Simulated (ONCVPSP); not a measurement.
# Arsenic: generating and testing an ONCV potential

Do these settings give a usable potential? It is generated, then checked for transferability, scattering, ghosts and hardness.

The numbers are computed with ONCVPSP 4.0.1.1 (patched build) (LDA (Perdew-Wang 92), scalar-relativistic, spin-unpolarised reference atom).

## (1) Starting point

The settings as typed:

- element: arsenic (As, Z = 33)
- type: optimised norm-conserving Vanderbilt (ONCV)
- frozen core: [Ar]
- valence charge: 15
- reference configuration: 3d10 4s2 4p3
- partial waves: 4s: rc 1.75 bohr, ncon 5, nbas 8, qcut 3.4 1/bohr, 2 projectors, debl 3.6 Ha; 4p: rc 1.65 bohr, ncon 5, nbas 8, qcut 5.7 1/bohr, 1 projector; 3d: rc 0.60 bohr, ncon 4, nbas 7, qcut 18.9 1/bohr, 2 projectors, debl 2.4 Ha
- local potential: polynomial inside 0.50 bohr (lpopt 5, dvloc0 0 Ha)
- core correction: Teter function, fcfact 5.25, rcfact 1.3

The outer shells as boxes (Hund's rule for the drawing; the calculation is spin-unpolarised):

```
[Ar] core
3d [↑↓][↑↓][↑↓][↑↓][↑↓]
4s [↑↓]
4p [↑ ][↑ ][↑ ]
```

An earlier all-electron run gives the scale for the radii.

All-electron outer shells of the reference configuration (LDA (PZ), scalar-relativistic, ld1.x):

| shell | level (eV) | outermost node (bohr) | outermost maximum (bohr) |
| --- | --- | --- | --- |
| 3s | -189.50 | 0.25 | 0.52 |
| 3p | -133.41 | 0.22 | 0.52 |
| 3d | -40.89 | – | 0.47 |
| 4s | -14.70 | 0.73 | 1.61 |
| 4p | -5.35 | 0.78 | 1.97 |

## (2) Generating the potential

Contents of As.dat:

```
# ATOM AND REFERENCE CONFIGURATION
# atsym  z   nc   nv     iexc    psfile
  As 33.00    5    3  -001012      upf
#
#   n    l    f
    1    0    2.00
    2    0    2.00
    2    1    6.00
    3    0    2.00
    3    1    6.00
    3    2   10.00
    4    0    2.00
    4    1    3.00
#
# PSEUDOPOTENTIAL AND OPTIMIZATION
# lmax
    2
#
#   l,   rc,      ep,       ncon, nbas, qcut
    0    1.75    0.00    5    8    3.40
    1    1.65    0.00    5    8    5.70
    2    0.60    0.00    4    7   18.90
#
# LOCAL POTENTIAL
# lloc, lpopt,  rc(5),   dvloc0
    4    5    0.50    0.00
#
# VANDERBILT-KLEINMAN-BYLANDER PROJECTORs
# l, nproj, debl
    0    2    3.60
    1    1    2.70
    2    2    2.40
#
# MODEL CORE CHARGE
# icmod, fcfact, rcfact
    3    5.25    1.30
#
# LOG DERIVATIVE ANALYSIS
# epsh1, epsh2, depsh
   -3.00    5.00    0.02
#
# OUTPUT GRID
# rlmax, drl
    6.00    0.01
#
# TEST CONFIGURATIONS
# ncnf
    4
# nvcnf
#   n    l    f
    3
    3    2   10.00
    4    0    2.00
    4    1    2.00
#
    3
    3    2   10.00
    4    0    2.00
    4    1    1.00
#
    3
    3    2   10.00
    4    0    2.00
    4    1    0.00
#
    3
    3    2   10.00
    4    0    1.00
    4    1    4.00
#
```

Started as:

```console
$ oncvpsp.x < As.dat > As.out
```

Output in As.out (without the consistency checks and plot data):

```text
ONCVPSP  (Optimized Norm-Conservinng Vanderbilt PSeudopotential)
scalar-relativistic version 4.0.1.1, modified

#   n    l    f        energy (Ha)
    1    0    2.00    -4.2992226E+02
    2    0    2.00    -5.4548410E+01
    2    1    6.00    -4.7883406E+01
    3    0    2.00    -6.9640222E+00
    3    1    6.00    -4.9029637E+00
    3    2   10.00    -1.5029494E+00
    4    0    2.00    -5.4020248E-01
    4    1    3.00    -1.9630392E-01

Reference configufation results
  iterations    23
  all-electron total energy (Ha)   -2.25775346D+03

Begin loop to  construct optimized pseudo wave functions
and semi-local pseudopoentials for all angular momenta

   Wellstate for l =  0  n =  6
     eigenvalue =   3.0598
     asymptotic potential =   3.5598
     half-point radius =  3.1310

Calculating optimized projector #   1

 for l=   0

    Fraction of norm inside rc  0.452930
    Optimizing pswf for qcut=   3.39 a_B^-1,  ecut=   5.75 Ha
    Residual kinetic energy error=  1.87D-02 Ha

    Energy error per electron        Cutoff
         Ha          eV             Ha
         0.01000     0.27211        7.06
         0.00100     0.02721       37.09
         0.00010     0.00272       49.28
         0.00001     0.00027       56.42

Calculating optimized projector #   2

 for l=   0

    Fraction of norm inside rc  0.106342
    Optimizing pswf for qcut=   3.39 a_B^-1,  ecut=   5.75 Ha
    Residual kinetic energy error=  1.87D-01 Ha

    Energy error per electron        Cutoff
         Ha          eV             Ha
         0.01000     0.27211       15.13
         0.00100     0.02721       37.60
         0.00010     0.00272       48.69
         0.00001     0.00027       69.14

Calculating optimized projector #   1

 for l=   1

    Fraction of norm inside rc  0.194794
    Optimizing pswf for qcut=   5.71 a_B^-1,  ecut=  16.28 Ha
    Residual kinetic energy error=  3.20D-04 Ha

    Energy error per electron        Cutoff
         Ha          eV             Ha
         0.01000     0.27211        2.54
         0.00100     0.02721        8.51
         0.00010     0.00272       55.48
         0.00001     0.00027       70.92

   Wellstate for l =  2  n =  4
     eigenvalue =   0.8971
     asymptotic potential =   1.3971
     half-point radius =  2.5994

Calculating optimized projector #   1

 for l=   2

    Fraction of norm inside rc  0.492409
    Optimizing pswf for qcut=  18.89 a_B^-1,  ecut= 178.37 Ha
    Residual kinetic energy error=  5.65D-03 Ha

    Energy error per electron        Cutoff
         Ha          eV             Ha
         0.01000     0.27211      168.31
         0.00100     0.02721      406.40
         0.00010     0.00272      500.00
         0.00001     0.00027      694.48

Calculating optimized projector #   2

 for l=   2

    Fraction of norm inside rc  0.047312
    Optimizing pswf for qcut=  18.89 a_B^-1,  ecut= 178.37 Ha
    Residual kinetic energy error=  8.18D-04 Ha

    Energy error per electron        Cutoff
         Ha          eV             Ha
         0.01000     0.27211      139.26
         0.00100     0.02721      176.05
         0.00010     0.00272      280.77
         0.00001     0.00027      583.62

Construct Vanderbilt / Kleinmman-Bylander projectors

B matrix Hermiticity error, ll=   0
   1   2   -2.6572E-04

  Orthonormal projector coefficients  2.2355E+01  1.7720E+00

B matrix Hermiticity error, ll=   2
   1   2    4.3036E-04

  Orthonormal projector coefficients -5.2922E+01 -1.2738E+01

Model core correction analysis
  based on d2Exc/dn_idn_j

d2excae - all-electron derivatives

   -3.499630D-02   -6.310836D-03   -3.287027D-03
   -6.310544D-03   -2.838289D-02   -2.270933D-02
   -3.286957D-03   -2.270945D-02   -2.328974D-02

d2excps - pseudofunction derivatives with no core correction

   -5.896896D-02   -7.251127D-03   -3.480883D-03
   -7.250855D-03   -2.959903D-02   -2.340229D-02
   -3.480844D-03   -2.340252D-02   -2.366482D-02

rms 2nd derivative error    8.021580E-03

rmatch, rhocmatch    0.6980   22.9474

Teter function model core charge with specified parameters

d2excps - pseudofunction derivatives with core correction

   -4.168892D-02   -6.491478D-03   -3.184707D-03
   -6.491138D-03   -2.941547D-02   -2.331996D-02
   -3.184639D-03   -2.332019D-02   -2.362749D-02

rms 2nd derivative error    2.280434E-03

Pseudoatom total energy -112.417545

Diagnostic tests using Vanderbilt-Kleinman-Bylander pseudopotentials
  1 or more projectors used as specified by nproj input data

   l    rcore       rmatch      e in        delta e   norm test  slope test

   0   1.7535594   1.8068013  -0.5402025  -0.0000034   1.0000383   1.0000562
   0   1.7535594   1.8068013   3.0597975   0.0000351   1.0003167   1.0003167

   1   1.6517362   1.7018865  -0.1963039   0.0000015   1.0000054   0.9999954

   2   0.6010103   0.6192583  -1.5029494   0.0000456   1.0002811   1.0002100
   2   0.6010103   0.6192583   0.8970506  -0.0001014   1.0006597   1.0006597

 Testing for bound ghosts
   n   l    E NL Schr. Eq   E Basis Diag.   E Cutoff

       0                      -16.979600     84.90  WARNING - GHOST(-)
   1   0       -0.540206       -0.537746     84.90

       1                       -7.595422     80.68  WARNING - GHOST(-)
   2   1       -0.196302       -0.170484     80.68

   3   2       -1.502904       -1.435006    712.61

 Testing for highly-localized positive-energy ghosts
       l    <radius>/rc     E Basis Diag.   E Cutoff

Test configuration 0

   n   l     f        eae           eps        diff
   1   0  2.0000 -429.92225657
   2   0  2.0000  -54.54841014
   2   1  6.0000  -47.88340604
   3   0  2.0000   -6.96402218
   3   1  6.0000   -4.90296367
   3   2 10.0000   -1.50294942   -1.50290384    4.56D-05
   4   0  2.0000   -0.54020248   -0.54020591   -3.44D-06
   4   1  3.0000   -0.19630392   -0.19630240    1.52D-06

    Total energies and differences
      AE_ref= -2.25775346D+03  AE_tst= -2.25775346D+03  dif=  0.00D+00
      PS_ref= -1.12417545D+02  PS_tst= -1.12417545D+02  dif= -9.95D-14
      PSP excitation error=  9.95D-14

Test configuration 1

   n   l     f        eae           eps        diff
   1   0  2.0000 -430.28677626
   2   0  2.0000  -54.90982034
   2   1  6.0000  -48.24524438
   3   0  2.0000   -7.32444991
   3   1  6.0000   -5.26332498
   3   2 10.0000   -1.86246290   -1.85988904    2.57D-03
   4   0  2.0000   -0.86744625   -0.86722819    2.18D-04
   4   1  2.0000   -0.49755423   -0.49744014    1.14D-04

    Total energies and differences
      AE_ref= -2.25775346D+03  AE_tst= -2.25741097D+03  dif=  3.42D-01
      PS_ref= -1.12417545D+02  PS_tst= -1.12075056D+02  dif=  3.42D-01
      PSP excitation error=  9.38D-07

Test configuration 2

   n   l     f        eae           eps        diff
   1   0  2.0000 -430.72294408
   2   0  2.0000  -55.33952573
   2   1  6.0000  -48.67580423
   3   0  2.0000   -7.75176822
   3   1  6.0000   -5.69045380
   3   2 10.0000   -2.28783193   -2.28098211    6.85D-03
   4   0  2.0000   -1.24119724   -1.24065777    5.39D-04
   4   1  1.0000   -0.84349485   -0.84326069    2.34D-04

    Total energies and differences
      AE_ref= -2.25775346D+03  AE_tst= -2.25674370D+03  dif=  1.01D+00
      PS_ref= -1.12417545D+02  PS_tst= -1.11407871D+02  dif=  1.01D+00
      PSP excitation error=  8.27D-05

Test configuration 3

   n   l     f        eae           eps        diff
   1   0  2.0000 -431.21917142
   2   0  2.0000  -55.82539495
   2   1  6.0000  -49.16302037
   3   0  2.0000   -8.23346340
   3   1  6.0000   -6.17179552
   3   2 10.0000   -2.76636308   -2.75378979    1.26D-02
   4   0  2.0000   -1.64859775   -1.64780530    7.92D-04

    Total energies and differences
      AE_ref= -2.25775346D+03  AE_tst= -2.25571341D+03  dif=  2.04D+00
      PS_ref= -1.12417545D+02  PS_tst= -1.10377635D+02  dif=  2.04D+00
      PSP excitation error=  1.37D-04

Test configuration 4

   n   l     f        eae           eps        diff
   1   0  2.0000 -429.98451671
   2   0  2.0000  -54.60893184
   2   1  6.0000  -47.94373222
   3   0  2.0000   -7.02566309
   3   1  6.0000   -4.96431974
   3   2 10.0000   -1.56286688   -1.56316647   -3.00D-04
   4   0  1.0000   -0.57270691   -0.57259080    1.16D-04
   4   1  4.0000   -0.21954877   -0.21945696    9.18D-05

    Total energies and differences
      AE_ref= -2.25775346D+03  AE_tst= -2.25740488D+03  dif=  3.49D-01
      PS_ref= -1.12417545D+02  PS_tst= -1.12068947D+02  dif=  3.49D-01
      PSP excitation error= -1.48D-05
```

Wall time 4.6 s (1 thread of Neoverse-N1, shared host).

All-electron and pseudo partial waves u(r) = r·R(r), from the program's wave files:

| r (bohr) | 3d AE | 3d PS | 4p AE | 4p PS |
| --- | --- | --- | --- | --- |
| 0.088 | 0.1458 | 0.0606 | 0.1665 | 0.0031 |
| 0.175 | 0.5267 | 0.3645 | 0.0888 | 0.0118 |
| 0.262 | 0.8819 | 0.8244 | -0.0987 | 0.0252 |
| 0.350 | 1.1045 | 1.1655 | -0.2365 | 0.0432 |
| 0.438 | 1.1942 | 1.2407 | -0.2846 | 0.0663 |
| 0.525 | 1.1904 | 1.1944 | -0.2599 | 0.0953 |
| 0.612 | 1.1319 | 1.1316 | -0.1894 | 0.1308 |
| 0.700 | 1.0438 | 1.0435 | -0.0933 | 0.1724 |
| 0.788 | 0.9440 | 0.9437 | 0.0120 | 0.2175 |
| 0.875 | 0.8436 | 0.8434 | 0.1156 | 0.2638 |
| 0.962 | 0.7471 | 0.7469 | 0.2131 | 0.3108 |
| 1.050 | 0.6562 | 0.6561 | 0.3024 | 0.3595 |
| 1.138 | 0.5735 | 0.5734 | 0.3810 | 0.4096 |
| 1.225 | 0.5001 | 0.5000 | 0.4478 | 0.4596 |
| 1.312 | 0.4349 | 0.4348 | 0.5041 | 0.5077 |
| 1.400 | 0.3767 | 0.3767 | 0.5509 | 0.5516 |
| 1.487 | 0.3263 | 0.3262 | 0.5880 | 0.5881 |
| 1.575 | 0.2817 | 0.2817 | 0.6173 | 0.6173 |
| 1.662 | 0.2434 | 0.2434 | 0.6387 | 0.6387 |
| 1.750 | 0.2097 | 0.2097 | 0.6539 | 0.6539 |
| 1.838 | 0.1805 | 0.1805 | 0.6633 | 0.6633 |
| 1.925 | 0.1556 | 0.1556 | 0.6676 | 0.6676 |
| 2.012 | 0.1340 | 0.1340 | 0.6677 | 0.6677 |
| 2.100 | 0.1152 | 0.1152 | 0.6642 | 0.6642 |
| 2.188 | 0.0989 | 0.0989 | 0.6576 | 0.6576 |
| 2.275 | 0.0851 | 0.0851 | 0.6486 | 0.6486 |

Densities times 4π (e/bohr³); a dash where the program caps the true core:

| r (bohr) | pseudo valence | true core | model core |
| --- | --- | --- | --- |
| 0.088 | 4.808 | – | 116.9 |
| 0.262 | 99.15 | 282.3 | 92.36 |
| 0.438 | 80.54 | 78.42 | 56.66 |
| 0.612 | 34.59 | 37.66 | 26.59 |
| 0.788 | 14.91 | 12.98 | 8.912 |
| 0.962 | 6.805 | 3.989 | 1.97 |
| 1.138 | 3.515 | 1.152 | 0.2113 |
| 1.312 | 2.173 | 0.3322 | 0.002609 |
| 1.487 | 1.518 | 0.09482 | 0.002461 |
| 1.662 | 1.121 | 0.02718 | 0.0008107 |
| 1.838 | 0.8411 | 0.007758 | 8.541e-06 |
| 2.012 | 0.6354 | 0.002266 | 0.0001113 |
| 2.188 | 0.4774 | 0.0006577 | 1.28e-05 |

## (3) The configuration tests of the same run

The tests as a table, with energies relative to 3d10 4s2 4p3.

```tsv
valence configuration	charge	ΔE all-electron (eV)	error AE − PS (meV)
3d10 4s2 4p2	+1	9.320	0.0
3d10 4s2 4p1	+2	27.477	+2.3
3d10 4s2 4p0	+3	55.513	+3.7
3d10 4s1 4p4	0	9.485	-0.4
```

## (4) Does it scatter like the atom?

Taken from the files of the generation run. The phase is arctan(r·R′/R) of the radial function R, unwrapped, with energies in Ha. A pole is an energy at which the radial function vanishes at the test radius. The pseudo phase is shifted by a multiple of π to meet the all-electron one at the reference energy. Levels narrower than the energy grid can be missing from the poles. The last column is the largest difference on the grid between −0.5 and +0.5 Ha.

| channel | radius (bohr) | reference (Ha) | poles AE | poles PS | window around the reference with phases within 0.05 rad (Ha) | largest difference near zero (rad) |
| --- | --- | --- | --- | --- | --- | --- |
| s | 1.77 | -0.54 | 1.51 | 1.51 | below 4.7 | 0.000 |
| p | 1.67 | -0.20 | 3.03 | 2.54 | below 2.7 | 0.005 |
| d | 0.61 | -1.50 | none | none | the whole range | 0.000 |

Phases (rad) along the scan:

| E (Ha) | p AE | p PS | d AE | d PS |
| --- | --- | --- | --- | --- |
| -2.98 | 1.205 | 1.189 | -0.700 | -0.700 |
| -2.54 | 1.150 | 1.135 | -0.791 | -0.791 |
| -2.10 | 1.072 | 1.057 | -0.874 | -0.874 |
| -1.66 | 0.951 | 0.937 | -0.947 | -0.947 |
| -1.22 | 0.746 | 0.733 | -1.012 | -1.012 |
| -0.78 | 0.364 | 0.356 | -1.071 | -1.071 |
| -0.34 | -0.243 | -0.244 | -1.123 | -1.123 |
| 0.10 | -0.787 | -0.789 | -1.169 | -1.169 |
| 0.54 | -1.096 | -1.105 | -1.211 | -1.211 |
| 0.98 | -1.268 | -1.282 | -1.249 | -1.249 |
| 1.42 | -1.374 | -1.394 | -1.284 | -1.284 |
| 1.86 | -1.446 | -1.474 | -1.315 | -1.315 |
| 2.30 | -1.500 | -1.538 | -1.343 | -1.343 |
| 2.74 | -1.545 | -1.597 | -1.370 | -1.370 |
| 3.18 | -1.583 | -1.660 | -1.394 | -1.394 |
| 3.62 | -1.619 | -1.738 | -1.417 | -1.417 |
| 4.06 | -1.656 | -1.860 | -1.438 | -1.438 |
| 4.50 | -1.696 | -2.125 | -1.458 | -1.458 |
| 4.94 | -1.744 | -2.955 | -1.477 | -1.477 |

## (5) Convergence and ghost test

Read off the output, the cutoffs (Ha) at which the residual kinetic energy of the hardest occupied pseudo-wave falls to 1 and 0.1 mHa per electron: 406 Ha and 500 Ha.

The program's own ghost test: GHOST(-) flagged for s at -462.0 eV, p at -206.7 eV; no localised positive-energy state flagged.

Cutoff (Ha) at which the first wave of each channel reaches a given error (Ha per electron):

| error | s | p | d |
| --- | --- | --- | --- |
| 1.0e-02 | 7.1 | 2.5 | 168.3 |
| 3.2e-03 | 17.3 | 5.4 | 224.3 |
| 1.0e-03 | 37.1 | 8.5 | 406.4 |
| 3.2e-04 | 44.2 | 16.2 | 462.8 |
| 1.0e-04 | 49.3 | 55.5 | 500.0 |
| 3.2e-05 | 53.2 | 64.9 | 605.3 |
| 1.0e-05 | 56.4 | 70.9 | 694.5 |

## (6) Summary of results

| quantity | value |
| --- | --- |
| cutoffs for 1 and 0.1 mHa per electron, occupied waves | 406 Ha and 500 Ha |
| bound ghosts | s at -462.04 eV, p at -206.68 eV |
| GHOST(+) flags | none at low energy |
| largest test error (AE − PS) | +3.7 meV, for 3d10 4s2 4p0 |
| largest phase difference near zero energy, channels read | 0.005 rad |
| rms error of d²Exc/dn², without and with the model core | 8.02 and 2.28 mHa |

In words: It has a bound ghost (s, p), a state that the atom doesn't have, and that rules the file out. The worst unpolarised test, 3d10 4s2 4p0, is off by 3.7 meV on 55.5 eV; by total energies transferability rates as very good. Atomic tests can pass in spite of a ghost, since they solve only for the levels asked. By its cutoff, 406 Ha for the looser tolerance, it is very hard. At the looser tolerance the 3d wave is the slowest; 4s needs 37 Ha. Near zero energy the phases of the channels with partial waves agree within 0.005 rad. These are tests on the free atom; a crystal test is still owed.
